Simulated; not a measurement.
# C2H3FGe: rigid scan of one bond length

How does the energy of C2H3FGe change as one bond is stretched? The task is a rigid scan of one bond length, for C2H3FGe. SMILES: FC#[C][GeH3].

All numbers are computed with an electronic-structure code through its Python package. Level of theory: r2SCAN/def2-SVP.

### 1 Starting point

Bond lengths: F1–C2 1.394 Å, C2–C3 1.228 Å, C3–Ge4 1.849 Å, Ge4–H5 1.615 Å, Ge4–H6 1.589 Å, Ge4–H7 1.510 Å. Angles: F1–C2–C3 179.1°, C2–C3–Ge4 176.0°, C3–Ge4–H5 107.3°, C3–Ge4–H6 109.5°, C3–Ge4–H7 113.3°, H5–Ge4–H6 105.9°, H5–Ge4–H7 109.9°, H6–Ge4–H7 110.5°.

The script holds or builds the structure itself.

### 2 The code

Input file run_scan.py:

```python
import dft as az
from ase import Atoms
import matplotlib.pyplot as plt
import numpy as np


def main() -> None:
    atoms = Atoms(["F", "C", "C", "Ge", "H", "H", "H"], positions=[
        [1.5511, -2.5291, 1.592],
        [0.8902, -1.4884, 0.9411],
        [0.3106, -0.5806, 0.3508],
        [-0.4476, 0.8481, -0.5461],
        [-1.5807, 0.2512, -1.5305],
        [-1.2147, 1.7786, 0.4887],
        [0.5524, 1.6524, -1.3416],
    ])
    molecule = az.Crystal.molecule_from_ase(atoms)

    symbols = [site.symbol for site in molecule.cartesian_sites]
    start = np.array([site.position_ang for site in molecule.cartesian_sites])
    axis = (start[0] - start[1]) / np.linalg.norm(start[0] - start[1])
    moving = [0]
    lengths, energies = [1.227, 1.283, 1.338, 1.394, 1.45, 1.506, 1.561, 1.645], []
    for length in lengths:
        xyz = start.copy()
        xyz[moving] += (length - np.linalg.norm(start[0] - start[1])) * axis
        point = az.Crystal.molecule()
        for symbol, place in zip(symbols, xyz):
            point = point.atom(symbol, place.tolist())
        setup = (
            point.calculation()
            .basis(gaussian="def2-SVP")
            .functional("r2SCAN")
        )
        rep = setup.run(threads=1).report
        energies.append(rep["free_energy_ev"])
        print(f"r = {length:6.3f} A  E = {energies[-1]:.5f} eV  <S^2> = {abs(rep['mean_field']['state']['spin_squared']):.3f}")

    fit = np.polynomial.Polynomial.fit(lengths, np.array(energies) - min(energies), 4).convert()
    roots = [r.real for r in fit.deriv().roots() if abs(r.imag) < 1e-9 and fit.deriv(2)(r.real) > 0]
    r_e = min(roots, key=lambda r: abs(r - lengths[int(np.argmin(energies))]))
    print(f"minimum of the fit at {r_e:.4f} A, force constant {fit.deriv(2)(r_e):.2f} eV/A^2")
    plt.figure(figsize=(4.5, 3))
    plt.plot(lengths, np.array(energies) - min(energies), "o-")
    plt.xlabel("bond length (A)")
    plt.ylabel("E - E(min) (eV)")
    plt.tight_layout()
    plt.savefig("scan.png", dpi=100)


if __name__ == "__main__":
    main()
```

### 3 What the engine is handed

The package turns the script's settings into the engine's input (first run):

```yaml
crystal:
  periodic: [false, false, false]
  atoms:
    - { symbol: F, position_ang: [1.4718828267628306, -2.404359022260672, 1.513981452473788] }
    - { symbol: C, position_ang: [0.8902, -1.4884, 0.9411] }
    - { symbol: C, position_ang: [0.3106, -0.5806, 0.3508] }
    - { symbol: Ge, position_ang: [-0.4476, 0.8481, -0.5461] }
    - { symbol: H, position_ang: [-1.5807, 0.2512, -1.5305] }
    - { symbol: H, position_ang: [-1.2147, 1.7786, 0.4887] }
    - { symbol: H, position_ang: [0.5524, 1.6524, -1.3416] }
basis:
  gaussian:
    orbitals: def2-SVP
hamiltonian:
  xc: r2scan
```

### 4 Running it

On the command line:

```sh
> python run_scan.py
```

The program printed:

```text
r =  1.227 A  E = -61341.42259 eV  <S^2> = 0.000
r =  1.283 A  E = -61341.48519 eV  <S^2> = 0.000
r =  1.338 A  E = -61341.38385 eV  <S^2> = 0.000
r =  1.394 A  E = -61341.16646 eV  <S^2> = 0.000
r =  1.450 A  E = -61340.87170 eV  <S^2> = 0.000
r =  1.506 A  E = -61340.52733 eV  <S^2> = 0.000
r =  1.561 A  E = -61340.16043 eV  <S^2> = 0.000
r =  1.645 A  E = -61339.57607 eV  <S^2> = 0.000
minimum of the fit at 1.2732 A, force constant 54.97 eV/A^2
```

Run time: 53 s. Hardware: 1 thread of Arm Neoverse N1, shared host; peak memory 0.24 GiB.

### 5 What changed from run to run

The engine's inputs for some of the other runs:

Run 3, against run 1:

```diff
@@ -4 +4 @@
-    - { symbol: F, position_ang: [1.4718828267628306, -2.404359022260672, 1.513981452473788] }
+    - { symbol: F, position_ang: [1.524504500577561, -2.4872208409003904, 1.5658069139445219] }
```

Run 4, against run 1:

```diff
@@ -4 +4 @@
-    - { symbol: F, position_ang: [1.4718828267628306, -2.404359022260672, 1.513981452473788] }
+    - { symbol: F, position_ang: [1.5510523720516591, -2.5290250016555635, 1.5919530927045318] }
```

Run 5, against run 1:

```diff
@@ -4 +4 @@
-    - { symbol: F, position_ang: [1.4718828267628306, -2.404359022260672, 1.513981452473788] }
+    - { symbol: F, position_ang: [1.5776002435257575, -2.5708291624107367, 1.6180992714645417] }
```

### 6 Run by run

One row for each of the 8 runs:

```tsv
run	distance (Å)	energy from run 2 (eV)	SCF cycles	CPU time (s)
1	1.23	0.0626	17	6.5
2	1.28	0.0000	16	6.4
3	1.34	0.1013	16	6.4
4	1.39	0.3187	16	6.4
5	1.45	0.6135	16	6.4
6	1.51	0.9579	16	6.4
7	1.56	1.3248	16	6.4
8	1.65	1.9091	17	6.5
```

### 7 What came out

| quantity | value |
| --- | --- |
| bond length at the fit's minimum | 1.2732 Å |
| runs compared | 8 |
| range of energy | 1.909 eV |
| lowest point, distance (Å) | 1.28 |

**Reading.** The lowest point, at 1.28, lies inside the range. The ends stand 0.0626 and 1.91 eV above it. The distance scanned is the script's pair 1, 0. What to keep in mind:
- The rest of the molecule is held rigid at a force-field or estimated start geometry, and the basis set is modest; single-reference methods fail as a bond breaks.
- The orbitals are restricted, so S² is zero by construction.
- Toward dissociation an unrestricted state can lie under the restricted one, by tenths of an eV for polar bonds under a functional and by 1 to 2 eV or more for others.
